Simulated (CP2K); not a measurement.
# GFN2-xTB run of C2H5BO (SMILES BCC=O)

Aim: the vertical electron affinity of C2H5BO at GFN2-xTB, from 2 runs. 

Program for the calculation: CP2K 2026.2.

2 further runs of the same task are left out: 2 set aside as unsound or not needed.

### 1 Starting point

C2H5BO: 9 atoms, total charge 0, spin state singlet. As SMILES, `BCC=O`. The coordinates come from a GFN2-xTB relaxation. This is one conformer, not always the lowest.

Bond lengths: B1–C2 1.576 Å, C2–C3 1.493 Å, C3–O4 1.200 Å, B1–H5 1.167 Å, B1–H6 1.168 Å, C2–H7 1.094 Å, C2–H8 1.090 Å, C3–H9 1.108 Å. Some angles: B1–C2–C3 112.0°, C2–C3–O4 125.1°, B1–C2–H7 105.2°, B1–C2–H8 113.6°, C3–C2–H7 107.6°, C3–C2–H8 109.7°, C2–B1–H5 119.6°, C2–B1–H6 119.9°, C2–C3–H9 113.9°, O4–C3–H9 121.0°.

### 2 The energy at GFN2-xTB

Contents of gas.inp:

```
&GLOBAL
 PROJECT gas
 RUN_TYPE ENERGY
 PRINT_LEVEL MEDIUM
&END GLOBAL
&FORCE_EVAL
 METHOD QS
 &DFT
  &QS
   METHOD XTB
   EPS_DEFAULT 1.0E-10
   &XTB
    GFN_TYPE TBLITE
    &TBLITE
     METHOD GFN2
    &END TBLITE
    CHECK_ATOMIC_CHARGES F
   &END XTB
  &END QS
  &POISSON
   PERIODIC NONE
   POISSON_SOLVER ANALYTIC
  &END POISSON
  &SCF
   SCF_GUESS ATOMIC
   EPS_SCF 1.0E-06
   MAX_SCF 150
   ADDED_MOS 2
   &DIAGONALIZATION
    ALGORITHM STANDARD
   &END DIAGONALIZATION
   &MIXING
    METHOD DIRECT_P_MIXING
    ALPHA 0.4
   &END MIXING
   &SMEAR ON
    METHOD FERMI_DIRAC
    ELECTRONIC_TEMPERATURE [K] 300
   &END SMEAR
  &END SCF
  &PRINT
   &MOMENTS
    PERIODIC F
    REFERENCE COM
    MAX_MOMENT 1
   &END MOMENTS
   &MO ON
    ENERGIES T
    OCCUPATION_NUMBERS T
    NDIGITS 6
    &EACH
     QS_SCF 0
    &END EACH
    ADD_LAST NUMERIC
   &END MO
   &HIRSHFELD OFF
   &END HIRSHFELD
  &END PRINT
 &END DFT
 &SUBSYS
  &CELL
   ABC 10 11.2 11.7
   PERIODIC NONE
  &END CELL
  &COORD
   B     -0.239700     0.970180    -0.855790
   C      0.160590    -0.454930    -0.315700
   C      0.030290    -0.546890     1.169240
   O     -0.769330    -1.225580     1.751430
   H     -0.734020     1.069830    -1.907740
   H     -0.013300     1.920310    -0.216040
   H      1.220540    -0.568220    -0.562860
   H     -0.389660    -1.270760    -0.784760
   H      0.734590     0.106060     1.722210
  &END COORD
  &TOPOLOGY
   &CENTER_COORDINATES
   &END CENTER_COORDINATES
  &END TOPOLOGY
 &END SUBSYS
&END FORCE_EVAL
```

The run is started by

```bash
OMP_NUM_THREADS=1 cp2k.psmp gas.inp > gas.out
```

Standard output (excerpt; [...] marks lines left out):

```text
CP2K| version string:                                       CP2K version 2026.2
[...]
 GLOBAL| Method name                                                        CP2K
[...]
 GLOBAL| Run type                                                         ENERGY
[...]
                             - Atoms:                                          9
[...]
                             - Spherical basis functions:                     21
[...]
 Number of electrons:                                                         22
[...]
  *** SCF run converged in    18 steps ***
[...]
  Fermi energy:                                                -0.31290436717105
[...]
 TB_DIPOLE| Moment [Debye]          1.52990017       1.24454525      -2.09017916
 TB_DIPOLE| Derivative [a.u.]       0.00000000       0.00000000       0.00000000
[...]
 ENERGY| Total FORCE_EVAL ( QS ) energy [hartree]            -12.088906396726623
[...]
```

Run time: 0.22 s. Hardware: 1 thread of Arm Neoverse V2, shared host.

### 3 The doublet anion at the same level

Contents of molecule.inp:

```
&GLOBAL
 PROJECT molecule
 RUN_TYPE ENERGY
 PRINT_LEVEL MEDIUM
&END GLOBAL

&FORCE_EVAL
 METHOD QS
 &DFT
  CHARGE -1
  MULTIPLICITY 2
  UNRESTRICTED_KOHN_SHAM T
  &QS
   METHOD XTB
   EPS_DEFAULT 1.0E-10
   &XTB
    GFN_TYPE TBLITE
    &TBLITE
     METHOD GFN2
    &END TBLITE
    CHECK_ATOMIC_CHARGES F
   &END XTB
  &END QS
  &POISSON
   PERIODIC NONE
   POISSON_SOLVER ANALYTIC
  &END POISSON
  &SCF
   SCF_GUESS ATOMIC
   EPS_SCF 1.0E-06
   MAX_SCF 150
   ADDED_MOS 8
   &DIAGONALIZATION
    ALGORITHM STANDARD
   &END DIAGONALIZATION
   &MIXING
    METHOD DIRECT_P_MIXING
    ALPHA 0.4
   &END MIXING
   &SMEAR ON
    METHOD FERMI_DIRAC
    ELECTRONIC_TEMPERATURE [K] 300
   &END SMEAR
  &END SCF
  &PRINT
   &MOMENTS
    PERIODIC F
    REFERENCE COM
    MAX_MOMENT 1
   &END MOMENTS
   &MO ON
    ENERGIES T
    OCCUPATION_NUMBERS T
    NDIGITS 6
    &EACH
     QS_SCF 0
    &END EACH
    ADD_LAST NUMERIC
   &END MO
   &HIRSHFELD OFF
   &END HIRSHFELD
  &END PRINT
 &END DFT
 &SUBSYS
  &CELL
   ABC 10 11.2 11.7
   PERIODIC NONE
  &END CELL
  &COORD
   B     -0.239700     0.970180    -0.855790
   C      0.160590    -0.454930    -0.315700
   C      0.030290    -0.546890     1.169240
   O     -0.769330    -1.225580     1.751430
   H     -0.734020     1.069830    -1.907740
   H     -0.013300     1.920310    -0.216040
   H      1.220540    -0.568220    -0.562860
   H     -0.389660    -1.270760    -0.784760
   H      0.734590     0.106060     1.722210
  &END COORD
  &TOPOLOGY
   &CENTER_COORDINATES
   &END CENTER_COORDINATES
  &END TOPOLOGY
 &END SUBSYS
&END FORCE_EVAL
```

The run is started by

```bash
OMP_NUM_THREADS=1 cp2k.psmp -i molecule.inp -o molecule.out
```

Standard output (excerpt; [...] marks lines left out):

```text
CP2K| version string:                                       CP2K version 2026.2
[...]
 GLOBAL| Method name                                                        CP2K
[...]
 GLOBAL| Run type                                                         ENERGY
[...]
                             - Atoms:                                          9
[...]
                             - Spherical basis functions:                     21
[...]
 Number of electrons:                                                         12
[...]
  *** SCF run converged in    22 steps ***
[...]
  Fermi energy:                                                -0.01169273163677
[...]
 TB_DIPOLE| Moment [Debye]          0.90906093      -0.92482524       0.00237268
 TB_DIPOLE| Derivative [a.u.]       0.00000000       0.00000000       0.00000000
[...]
 ENERGY| Total FORCE_EVAL ( QS ) energy [hartree]            -12.234603925412486
[...]
```

It took 0.26 s on 1 thread of Arm Neoverse V2, shared host.

### 4 Results

Level: GFN2-xTB.

| quantity | value |
| --- | --- |
| singlet C2H5BO: total energy | -12.08891 Eh |
| singlet C2H5BO: dipole moment (from atomic charges alone) | 2.87 D |
| singlet C2H5BO: HOMO energy | -10.93 eV |
| singlet C2H5BO: LUMO energy | -7.62 eV |
| singlet C2H5BO: HOMO–LUMO gap | 3.31 eV |
| doublet anion: total energy | -12.23460 Eh |
| doublet anion: HOMO energy (highest over α and β) | -0.48 eV |
| doublet anion: LUMO energy (lowest over α and β) | -0.16 eV |
| vertical electron affinity (to the doublet anion) | 3.965 eV |

What this shows: At fixed nuclei the extra electron is bound by 3.96 eV (91 kcal/mol). A minimal valence basis can't be trusted even for the sign of an electron affinity. xTB total energies overstate such differences by several eV unless an empirical shift is taken off; none is applied here. The dipole (singlet C2H5BO) comes from point charges on the atoms alone, without atomic dipoles, so it is partial.
